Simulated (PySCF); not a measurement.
# C₃H₅NO₄S: runs on many settings

Which settings matter for C₃H₅NO₄S (`C=C(C(N)=O)S(=O)(=O)O`)?

The runs use PySCF 2.14.0, with density-fitted response routines of our own; the level of theory stands in each step. All values are computed, except where a source is named. Atoms count from 0, in the outputs and in this text.

## 1. The starting structure

14 atoms, charge 0, multiplicity 1; geometry from: GFN2-xTB.

Bonds of the start (Å): C0–C1 1.32, C1–C2 1.50, C2–N3 1.34, C2–O4 1.21, C1–S5 1.79, S5–O6 1.43, S5–O7 1.43, S5–O8 1.61, C0–H9 1.08, C0–H10 1.08, N3–H11 1.01, N3–H12 1.01, O8–H13 0.96.

## 2. Shielding tensors: PBE0/pcSseg-1

The job: settings as JSON, then the geometry in Å.

```
{"job": {"kind": "nmr", "xc": "PBE0", "basis": "pcSseg-1"}, "charge": 0, "multiplicity": 1}
C     -0.076009     1.945469    -0.207171
C     -0.188653     0.639070    -0.059787
C     -1.299078    -0.182938    -0.635818
N     -1.437667    -1.389226    -0.065281
O     -1.988824     0.232385    -1.541509
S      1.118383    -0.217222     0.806958
O      2.149401     0.694936     1.189479
O      0.570570    -1.100014     1.790826
O      1.700324    -1.141156    -0.378747
H     -0.822746     2.508158    -0.746218
H      0.764047     2.468990     0.217289
H     -0.855590    -1.667113     0.713685
H     -2.166945    -1.997536    -0.399955
H      2.532108    -0.794275    -0.705918
```

With the program's defaults for keys left out, this is: GIAO PBE0/pcSseg-1 NMR shielding, non-relativistic, gas phase.

Run with:

```console
> OMP_NUM_THREADS=1 python probes_run.py task.json out
```

One launch serves the whole session: the jobs run in the order shown.

The program printed:

```text
coarse grid: 13392 points
cycle   1  E = -869.9051509819  dE =  2.529e+00  |g| = 1.460e+00  |ddm| = 3.846e+00
cycle   2  E = -868.6766092177  dE =  1.229e+00  |g| = 2.949e+00  |ddm| = 4.499e+00
cycle   3  E = -870.2554179677  dE = -1.579e+00  |g| = 4.215e-01  |ddm| = 3.630e+00
cycle   4  E = -870.2870151928  dE = -3.160e-02  |g| = 1.567e-01  |ddm| = 4.460e-01
cycle   5  E = -870.2910579811  dE = -4.043e-03  |g| = 5.022e-02  |ddm| = 1.519e-01
cycle   6  E = -870.2915910634  dE = -5.331e-04  |g| = 1.460e-02  |ddm| = 5.200e-02
cycle   7  E = -870.2916278870  dE = -3.682e-05  |g| = 4.507e-03  |ddm| = 1.378e-02
cycle   8  E = -870.2916317972  dE = -3.910e-06  |g| = 1.164e-03  |ddm| = 4.021e-03
final grid: 128056 points
cycle   9  E = -870.3846307552  dE = -1.676e-05  |g| = 1.530e-02  |ddm| = 2.885e-02
cycle  10  E = -870.3845276540  dE =  1.031e-04  |g| = 2.793e-02  |ddm| = 3.510e-02
cycle  11  E = -870.3846726665  dE = -1.450e-04  |g| = 3.698e-03  |ddm| = 2.507e-02
cycle  12  E = -870.3846754007  dE = -2.734e-06  |g| = 4.658e-04  |ddm| = 3.784e-03
cycle  13  E = -870.3846754370  dE = -3.626e-08  |g| = 2.063e-04  |ddm| = 5.202e-04
cycle  14  E = -870.3846754453  dE = -8.376e-09  |g| = 6.262e-05  |ddm| = 2.048e-04
cycle  15  E = -870.3846754459  dE = -5.903e-10  |g| = 2.845e-05  |ddm| = 6.756e-05
converged SCF energy = -870.3846754459

GIAO shielding tensors (ppm)
atom      isotropic    diamagn.    paramagn.     s11        s22        s33       span
  0 C       47.409     251.727    -204.318    -68.483     32.659    178.052    246.535
  1 C       36.939     273.006    -236.067    -61.875     62.611    110.082    171.957
  2 C       26.979     240.457    -213.478    -71.305     54.882     97.359    168.664
  3 N      144.600     325.659    -181.059     49.442    167.327    217.031    167.590
  4 O      -60.902     399.724    -460.626   -325.819   -183.554    326.667    652.486
  5 S      191.918    1051.020    -859.102     46.562    163.940    365.253    318.690
  6 O      124.912     399.213    -274.300     86.358    131.996    156.383     70.026
  7 O      106.594     401.170    -294.576     74.490    110.795    134.497     60.007
  8 O      127.992     394.712    -266.720     42.255     65.648    276.073    233.818
  9 H       24.435      30.061      -5.625     21.823     23.447     28.037      6.214
 10 H       24.868      30.969      -6.101     21.312     23.423     29.869      8.558
 11 H       23.357      33.697     -10.340     14.320     23.674     32.078     17.758
 12 H       26.729      30.149      -3.420     22.437     23.206     34.544     12.106
 13 H       26.993      31.036      -4.044     21.892     22.393     36.693     14.802
```

Wall time 33 s (1 thread of Arm Neoverse V2, shared host); peak memory 0.82 GiB.

The references, computed at this level on geometries of the same kind, shield at (ppm): 1H TMS 31.72, 13C TMS 186.9, 15N NH3 267.7, 17O H2O 336.1, 33S CS2 504. Their shielding less the atom's gives the shift. The references are single molecules in the gas phase, so shifts against H2O, NH3, PH3, H3PO4 or CFCl3 are not on the usual liquid scales and can be off by tens of ppm. Atoms listed in one row are averaged.

```tsv
atoms	environment	σ (ppm)	δ (ppm)	δ scaled to CDCl3
C2	amide carbonyl carbon	27.0	159.9	154.2
C1	α carbon of a C=C–C=O unit	36.9	150.0	140.1
C0	β carbon of a C=C–C=O unit	47.4	139.5	134.3
H11	hydrogen on an amide-type nitrogen	23.36	8.36	–
H9	hydrogen on a β carbon of a C=C–C=O unit	24.44	7.28	6.97
H10	hydrogen on a β carbon of a C=C–C=O unit	24.87	6.85	6.56
H12	hydrogen on an amide-type nitrogen	26.73	4.99	–
H13	hydrogen on an oxygen bonded to S	26.99	4.72	–
N3	amide-type nitrogen	144.6	123.1	–
O4	amide-type carbonyl oxygen	-60.9	397.0	–
O6, O7	S=O oxygen	115.8	220.3	–
O8	oxygen bonded to S, H	128.0	208.1	–
S5	sulfonyl sulfur	192	312	–
```

The scaled column applies a straight-line fit of computed shieldings to shifts measured in CDCl3, with any fitted terms for Cl, Br or S neighbours (root-mean-square error 0.16 ppm for H, 1.9 ppm for C).

Charges from the same density, by scheme (e):

```tsv
atoms	Mulliken	IAO	Hirshfeld	ESP fit
C0	0.06	-0.23	-0.04	-0.22
C1	-0.65	-0.29	-0.04	-0.30
C2	0.57	0.43	0.16	0.78
N3	-0.41	-0.50	-0.17	-0.92
O4	-0.42	-0.50	-0.29	-0.55
S5	1.32	2.16	0.56	1.12
O6, O7	-0.52	-0.85	-0.28	-0.50
O8	-0.44	-0.73	-0.20	-0.58
```

Mayer bond orders: C0–C1 1.94, C1–C2 0.84, C2–N3 1.25, C2–O4 1.96, C1–S5 0.88, S5–O6 1.79, S5–O7 1.72, S5–O8 0.96.

The fields below are evaluated on a grid from the run's orbitals.

Frontier orbitals at PBE0/pcSseg-1, with the share of their density that lies nearest to each atom:

```tsv
orbital	energy (eV)	lies on
HOMO	-7.94	O4 72 %; C1 8 %
LUMO	-1.99	C0 32 %; C1 23 %; C2 8 %
```

ELF in a plane through or near 7 of the atoms.

Ten even steps from ' ' (0.00) to '@' (1.00):
```
                                                        
                                                        
                                                        
                                                        
                                                        
                                                        
                ..----    ....::--::..::++==..          
          ++++--++##%%==  ::==....--**##%%##--          
        **@@@@@@++--%%==  ::==..**::####%%%%==          
        **@@@@@@==::##--..++%%@@**==**##%%##--          
        ..++**==**%%##++##++--##++....--++==..          
                ::==::==@@::--==**::::..                
            ..::==****==--==##**--%%@@@@@@--            
            ::==++++==..  ::**==..%%@@@@@@##            
              ::------    %%@@@@@@++++**++..            
                          @@@@@@@@==                    
                          ##@@@@%%::                    
                                                        
                                                        
                                                        
```
The map spans 11.1 Å across and 10.6 Å up, centred on the molecule. Atoms in the plane (x, y in Å): C0 (0.9, -1.7), C1 (0.2, -0.6), N3 (-1.9, 0.5), S5 (1.0, 0.9), H9 (0.5, -2.7), H10 (2.0, -1.6), H12 (-2.9, 0.5).

On the surface of density 0.002 e/bohr³ the electrostatic potential runs from -1.69 V near O4 to 2.94 V near H13.

## 3. TDDFT and polarisability: PBE0/def2-SVPD

The job, as its differences from that of step 2:

```diff
@@ -1,2 +1,2 @@
-{"job": {"kind": "nmr", "xc": "PBE0", "basis": "pcSseg-1"}, "charge": 0, "multiplicity": 1}
+{"job": {"kind": "uv", "xc": "PBE0", "basis": "def2-SVPD", "nstates": 6, "ntriplets": 2}, "charge": 0, "multiplicity": 1}
 C     -0.076009     1.945469    -0.207171
```

Method: TDDFT PBE0/def2-SVPD, vertical, gas phase, core orbitals frozen in the response.

The program printed:

```text
coarse grid: 13392 points
cycle   1  E = -869.5284675540  dE =  2.447e+00  |g| = 1.385e+00  |ddm| = 6.543e+00
cycle   2  E = -868.3226336735  dE =  1.206e+00  |g| = 2.860e+00  |ddm| = 6.458e+00
cycle   3  E = -869.8646816466  dE = -1.542e+00  |g| = 3.933e-01  |ddm| = 5.099e+00
cycle   4  E = -869.8931001813  dE = -2.842e-02  |g| = 1.493e-01  |ddm| = 6.950e-01
cycle   5  E = -869.8969918536  dE = -3.892e-03  |g| = 4.724e-02  |ddm| = 2.213e-01
cycle   6  E = -869.8975011996  dE = -5.093e-04  |g| = 1.236e-02  |ddm| = 8.157e-02
cycle   7  E = -869.8975286358  dE = -2.744e-05  |g| = 4.152e-03  |ddm| = 1.892e-02
cycle   8  E = -869.8975321295  dE = -3.494e-06  |g| = 1.030e-03  |ddm| = 6.597e-03
final grid: 128056 points
cycle   9  E = -870.0155736947  dE = -2.558e-05  |g| = 1.401e-02  |ddm| = 1.301e-01
cycle  10  E = -870.0154816562  dE =  9.204e-05  |g| = 2.574e-02  |ddm| = 4.865e-02
cycle  11  E = -870.0156120135  dE = -1.304e-04  |g| = 3.369e-03  |ddm| = 3.410e-02
cycle  12  E = -870.0156144682  dE = -2.455e-06  |g| = 4.179e-04  |ddm| = 5.756e-03
cycle  13  E = -870.0156144974  dE = -2.916e-08  |g| = 2.126e-04  |ddm| = 9.130e-04
cycle  14  E = -870.0156145067  dE = -9.321e-09  |g| = 5.813e-05  |ddm| = 3.671e-04
cycle  15  E = -870.0156145072  dE = -5.161e-10  |g| = 2.937e-05  |ddm| = 9.176e-05
converged SCF energy = -870.0156145072

Static polarisability (au): isotropic 76.338, principal 58.135 82.624 88.255

Singlet excitations
state   eV       nm        f      main configurations
  1   4.3792    283.1   0.00048   H->L 0.95
  2   5.2724    235.2   0.01783   H-1->L 0.97
  3   6.3350    195.7   0.03085   H-3->L 0.57, H-2->L 0.36
  4   6.6205    187.3   0.00243   H->L+2 0.37, H->L+1 0.23, H->L+3 0.14
  5   6.7530    183.6   0.21663   H-2->L 0.52, H-3->L 0.31
  6   6.8626    180.7   0.01890   H-4->L 0.70, H->L+1 0.11, H-3->L 0.10

Triplet excitations (Tamm-Dancoff, eV): 3.9101 4.2297
```

Run time: 57 s. Hardware: 1 thread of Arm Neoverse V2, shared host; peak memory 0.95 GiB.

Frontier orbitals and where they lie:

```tsv
orbital	eV	atoms
HOMO−3	-9.80	O6 34 %, O7 33 %, O8 13 %
HOMO−2	-9.23	C1 31 %, C0 29 %, O7 9 %
HOMO−1	-8.35	N3 44 %, O4 37 %, C2 11 %
HOMO	-8.05	O4 68 %, C2 10 %, C1 8 %
LUMO	-2.11	C0 36 %, C1 24 %, C2 9 %
LUMO+1	-0.20	S5 29 %, O8 25 %, H13 18 %
LUMO+2	0.46	S5 22 %, C2 16 %, O4 12 %
```

With each of the 6 states as a Gaussian band of 0.4 eV half-width at 1/e, the curve within the window shown has maxima at 235 nm (ε 720), 184 nm (ε 10,000) L/(mol cm). Beyond the last state computed it falls off for lack of states. The curve at chosen wavelengths:

```csv
nm,ε (L/mol/cm)
173,3543
179,8275
185,9897
191,7140
198,3233
204,1356
210,547
216,336
222,434
228,619
235,723
241,650
247,483
253,305
259,171
265,90
272,45
278,30
284,24
290,20
296,16
302,12
309,8
315,6
321,4
327,2
```

Leading natural transition orbitals of singlet state 5: the hole lies on C0, C1 about 23 % each; O8 15 %; O7 9 %; the particle on C0 27 %; C1 19 %; C2 12 %.

Leading natural transition orbitals of singlet state 1: the hole lies on O4 74 %; C1 8 %; the particle on C0 28 %; C1 19 %; C2 15 %.

Further results of this job:

```tsv
property	computed
dipole moment (D)	1.27
polarisability (Å³)	11.31
HOMO–LUMO gap (eV)	5.94
−ε(HOMO) (eV)	8.05
```

## 4. J couplings: OPBE/pcSseg-0

The job, as its differences from that of step 3:

```diff
@@ -1,2 +1,2 @@
-{"job": {"kind": "uv", "xc": "PBE0", "basis": "def2-SVPD", "nstates": 6, "ntriplets": 2}, "charge": 0, "multiplicity": 1}
+{"job": {"kind": "j", "xc": "OPBE", "basis": "pcSseg-0"}, "charge": 0, "multiplicity": 1}
 C     -0.076009     1.945469    -0.207171
```

Method: OPBE/pcSseg-0 indirect spin-spin coupling, non-relativistic, gas phase.

The program printed:

```text
coarse grid: 13392 points
cycle   1  E = -868.6071580940  dE =  2.584e+00  |g| = 1.535e+00  |ddm| = 4.854e+00
cycle   2  E = -864.1036011750  dE =  4.504e+00  |g| = 4.159e+00  |ddm| = 9.038e+00
cycle   3  E = -868.7777383802  dE = -4.674e+00  |g| = 1.165e+00  |ddm| = 7.522e+00
cycle   4  E = -869.0939903545  dE = -3.163e-01  |g| = 1.750e-01  |ddm| = 1.478e+00
cycle   5  E = -869.0822978814  dE =  1.169e-02  |g| = 2.932e-01  |ddm| = 6.967e-01
cycle   6  E = -869.1025177916  dE = -2.022e-02  |g| = 5.023e-02  |ddm| = 4.277e-01
cycle   7  E = -869.1029529345  dE = -4.351e-04  |g| = 2.945e-02  |ddm| = 9.551e-02
cycle   8  E = -869.1031304722  dE = -1.775e-04  |g| = 4.726e-03  |ddm| = 3.852e-02
cycle   9  E = -869.1031345481  dE = -4.076e-06  |g| = 1.801e-03  |ddm| = 7.766e-03
final grid: 128056 points
cycle  10  E = -869.0656269529  dE = -6.073e-05  |g| = 1.062e-02  |ddm| = 5.593e-02
cycle  11  E = -869.0655725230  dE =  5.443e-05  |g| = 1.828e-02  |ddm| = 4.446e-02
cycle  12  E = -869.0656503910  dE = -7.787e-05  |g| = 5.203e-03  |ddm| = 2.954e-02
cycle  13  E = -869.0656564427  dE = -6.052e-06  |g| = 7.960e-04  |ddm| = 7.564e-03
cycle  14  E = -869.0656565488  dE = -1.061e-07  |g| = 4.796e-04  |ddm| = 1.691e-03
cycle  15  E = -869.0656565918  dE = -4.293e-08  |g| = 1.264e-04  |ddm| = 7.497e-04
cycle  16  E = -869.0656565955  dE = -3.722e-09  |g| = 3.805e-05  |ddm| = 2.096e-04
cycle  17  E = -869.0656565958  dE = -2.826e-10  |g| = 8.437e-06  |ddm| = 5.003e-05
converged SCF energy = -869.0656565958

Indirect spin-spin couplings (Hz)
  i      j    bonds     total        FC       PSO       DSO        SD
  0 C    9 H    1    175.580   174.858    -0.122     0.845         -
  0 C   10 H    1    165.907   165.061    -0.062     0.909         -
  0 C   11 H    4      0.257     0.343     0.190    -0.276         -
  0 C   12 H    4      0.615     0.820     0.227    -0.431         -
  1 C    9 H    2     -4.553    -2.763    -1.621    -0.169         -
  1 C   10 H    2    -10.211    -8.470    -1.615    -0.126         -
  1 C   11 H    3      0.232    -0.056    -0.132     0.420         -
  1 C   12 H    3      8.176     8.451     0.189    -0.463         -
  1 C   13 H    3      0.157     0.347     0.027    -0.218         -
  2 C    9 H    3      6.345     6.369    -0.197     0.173         -
  2 C   10 H    3      9.851    10.058     0.093    -0.301         -
  2 C   11 H    2     -0.366     0.910    -1.094    -0.183         -
  2 C   12 H    2     -2.594    -1.125    -1.133    -0.336         -
  2 C   13 H    4     -0.223    -0.066     0.078    -0.235         -
  3 N   10 H    4     -0.673    -0.692    -0.120     0.138         -
  3 N   11 H    1    -84.992   -82.757    -1.681    -0.554         -
  3 N   12 H    1    -86.002   -83.175    -2.364    -0.463         -
  4 O    9 H    4      0.241     0.260     0.127    -0.146         -
  4 O   10 H    4      0.217     0.274    -0.236     0.179         -
  4 O   11 H    3      0.020    -1.777     1.427     0.370         -
  4 O   12 H    3      2.185     0.341     1.795     0.049         -
  5 S    9 H    3     14.211    14.270     0.020    -0.079         -
  5 S   10 H    3      7.204     7.230    -0.103     0.076         -
  5 S   12 H    4     -0.436    -0.352     0.008    -0.092         -
  5 S   13 H    2     -1.668    -1.433    -0.193    -0.043         -
  6 O   10 H    4      0.156     0.355     0.105    -0.304         -
  6 O   11 H    5      0.583     0.156     0.131     0.296         -
  6 O   12 H    5      0.194    -0.064    -0.015     0.273         -
  6 O   13 H    3      0.991     0.508     0.621    -0.138         -
  7 O    9 H    4     -0.491    -0.569    -0.132     0.210         -
  7 O   11 H    5      3.298     3.666     0.314    -0.683         -
  7 O   12 H    5     -0.520    -0.621    -0.015     0.116         -
  7 O   13 H    3     -0.176    -0.557    -0.085     0.466         -
  8 O    9 H    4     -1.039    -1.106    -0.089     0.156         -
  8 O   11 H    5     -0.488    -0.279    -0.017    -0.191         -
  8 O   12 H    5      0.154     0.081    -0.024     0.097         -
  8 O   13 H    1    -56.352   -47.537    -7.992    -0.823         -
  9 H   10 H    2     -8.545    -7.046     1.413    -2.913         -
  9 H   11 H    5     -0.686     0.072     0.481    -1.239         -
  9 H   12 H    5     -0.537     0.281     0.492    -1.310         -
  9 H   13 H    5     -0.473     0.189     0.366    -1.028         -
 10 H   11 H    5     -0.626     0.143     0.404    -1.172         -
 10 H   12 H    5     -0.211     0.800     0.630    -1.642         -
 11 H   12 H    2     -4.520    -2.267     2.377    -4.630         -
 11 H   13 H    6     -1.340     0.086     0.470    -1.896         -
 12 H   13 H    6     -1.229    -0.021     0.557    -1.765         -
```

Run time: 13 s. Hardware: 1 thread of Arm Neoverse V2, shared host.

The basis is not made for couplings: without tight functions at the nuclei these values are rough.

Beyond four bonds or across contacts, the largest of 1 Hz or more: O7–H11 3.3 Hz, H11–H13 -1.3 Hz, H12–H13 -1.2 Hz.

A choice of the couplings up to four bonds, sorted by the number of bonds; isotopes 13C, 1H, 15N, 17O, 33S:

```tsv
pair	bonds	J (Hz)	Fermi contact (Hz)	dihedral (°)
C0–H9	1	175.6	174.9	–
C0–H10	1	165.9	165.1	–
N3–H12	1	-86.0	-83.2	–
N3–H11	1	-85.0	-82.8	–
O8–H13	1	-56.4	-47.5	–
C1–H10	2	-10.2	-8.5	–
H9–H10	2	-8.5	-7.0	–
C1–H9	2	-4.6	-2.8	–
H11–H12	2	-4.5	-2.3	–
C2–H12	2	-2.6	-1.1	–
S5–H13	2	-1.7	-1.4	–
S5–H9	3	14.2	14.3	178
C2–H10	3	9.9	10.1	-179
C1–H12	3	8.2	8.5	180
S5–H10	3	7.2	7.2	-2
C2–H9	3	6.3	6.4	2
O4–H12	3	2.2	0.3	-1
O8–H9	4	-1.0	-1.1	–
```

The spin-dipole term was not solved, so all couplings lack that part.

The response was solved for the nuclei of H alone, so couplings that need other nuclei can be missing.

Quadrupole couplings from the field gradients of the same density:

```tsv
atom	isotope	eQq/h (MHz)	η
O8	17O	-11.8	0.95
S5	33S	-11.2	0.37
O7	17O	-11.1	0.22
O6	17O	-10.9	0.10
O4	17O	9.546	0.20
N3	14N	-4.279	0.22
```

Shifts (PBE0/pcSseg-1, scaled to CDCl3 for protons on carbon, raw for the others) and these couplings together give the proton spectrum at 600 MHz below.

1H NMR δ 8.36 (br, 1H), 6.97 (d, J = 8.5 Hz, 1H), 6.56 (d, J = 8.5 Hz, 1H), 4.99 (br, 1H), 4.72 (br s, 1H).

## 5. J couplings: PBE0/IGLO-II

The job, as its differences from that of step 4:

```diff
@@ -1,2 +1,2 @@
-{"job": {"kind": "j", "xc": "OPBE", "basis": "pcSseg-0"}, "charge": 0, "multiplicity": 1}
+{"job": {"kind": "j", "xc": "PBE0", "basis": "IGLO-II", "scf": {"conv": 1e-11}}, "charge": 0, "multiplicity": 1}
 C     -0.076009     1.945469    -0.207171
```

With the program's defaults for keys left out, this is: PBE0/IGLO-II indirect spin-spin coupling, non-relativistic, gas phase.

The program printed:

```text
final grid: 128056 points
cycle   1  E = -870.1994830108  dE =  2.484e+00  |g| = 1.505e+00  |ddm| = 3.460e+00
cycle   2  E = -868.8497054941  dE =  1.350e+00  |g| = 3.103e+00  |ddm| = 3.466e+00
cycle   3  E = -870.5566823503  dE = -1.707e+00  |g| = 4.210e-01  |ddm| = 2.791e+00
cycle   4  E = -870.5863525300  dE = -2.967e-02  |g| = 1.808e-01  |ddm| = 3.781e-01
cycle   5  E = -870.5917209723  dE = -5.368e-03  |g| = 5.407e-02  |ddm| = 1.387e-01
cycle   6  E = -870.5923134319  dE = -5.925e-04  |g| = 1.604e-02  |ddm| = 4.609e-02
cycle   7  E = -870.5923557337  dE = -4.230e-05  |g| = 5.290e-03  |ddm| = 1.265e-02
cycle   8  E = -870.5923609380  dE = -5.204e-06  |g| = 1.169e-03  |ddm| = 3.732e-03
cycle   9  E = -870.5923612007  dE = -2.627e-07  |g| = 3.491e-04  |ddm| = 1.141e-03
cycle  10  E = -870.5923612189  dE = -1.817e-08  |g| = 1.878e-04  |ddm| = 4.017e-04
cycle  11  E = -870.5923612253  dE = -6.444e-09  |g| = 4.204e-05  |ddm| = 1.391e-04
cycle  12  E = -870.5923612256  dE = -3.258e-10  |g| = 1.538e-05  |ddm| = 3.738e-05
cycle  13  E = -870.5923612257  dE = -4.684e-11  |g| = 5.685e-06  |ddm| = 1.564e-05
cycle  14  E = -870.5923612257  dE = -8.868e-12  |g| = 2.641e-06  |ddm| = 5.408e-06
converged SCF energy = -870.5923612257

Indirect spin-spin couplings (Hz)
  i      j    bonds     total        FC       PSO       DSO        SD
  0 C    9 H    1    158.384   158.263    -0.642     0.764         -
  0 C   10 H    1    153.196   152.987    -0.614     0.824         -
  0 C   11 H    4      0.472     0.404     0.352    -0.284         -
  0 C   12 H    4      1.073     1.048     0.465    -0.441         -
  1 C    9 H    2     -0.573     1.174    -1.554    -0.193         -
  1 C   10 H    2     -6.051    -4.326    -1.573    -0.151         -
  1 C   11 H    3      0.581     0.517    -0.350     0.414         -
  1 C   12 H    3      7.972     7.991     0.458    -0.477         -
  1 C   13 H    3      0.192     0.298     0.135    -0.241         -
  2 C    9 H    3      5.836     5.956    -0.291     0.171         -
  2 C   10 H    3      9.693     9.736     0.263    -0.306         -
  2 C   11 H    2      3.936     5.002    -0.843    -0.223         -
  2 C   12 H    2     -0.908     0.300    -0.830    -0.379         -
  3 N   10 H    4     -0.730    -0.681    -0.190     0.141         -
  3 N   11 H    1    -88.479   -86.786    -1.192    -0.500         -
  3 N   12 H    1    -86.393   -84.045    -1.946    -0.401         -
  4 O   11 H    3     -0.903    -2.253     0.955     0.395         -
  4 O   12 H    3      1.331    -0.303     1.564     0.070         -
  5 S    9 H    3     11.984    11.984     0.082    -0.081         -
  5 S   10 H    3      6.288     6.331    -0.119     0.076         -
  5 S   12 H    4     -0.267    -0.244     0.071    -0.095         -
  5 S   13 H    2     -1.402    -1.105    -0.237    -0.059         -
  6 O   11 H    5      0.327     0.134    -0.120     0.313         -
  6 O   13 H    3      0.418     0.116     0.414    -0.112         -
  7 O    9 H    4     -0.325    -0.306    -0.240     0.221         -
  7 O   11 H    5      3.679     3.691     0.699    -0.711         -
  7 O   12 H    5     -0.557    -0.562    -0.116     0.121         -
  7 O   13 H    3     -0.023    -0.157    -0.367     0.501         -
  8 O    9 H    4     -1.028    -1.005    -0.185     0.162         -
  8 O   11 H    5     -0.197    -0.170     0.174    -0.200         -
  8 O   13 H    1    -75.486   -66.140    -8.748    -0.597         -
  9 H   10 H    2     -4.980    -5.044     3.168    -3.103         -
  9 H   12 H    5      0.187     0.322     1.203    -1.339         -
 10 H   12 H    5      0.819     0.981     1.515    -1.677         -
 11 H   12 H    2      1.952     1.483     5.420    -4.950         -
 11 H   13 H    6     -0.168     0.086     1.710    -1.964         -
 12 H   13 H    6     -0.234    -0.046     1.634    -1.822         -
```

It took 56 s on 1 thread of Arm Neoverse V2, shared host; peak memory 1 GiB.

This run: 

(Continued in part 2 of 2.)
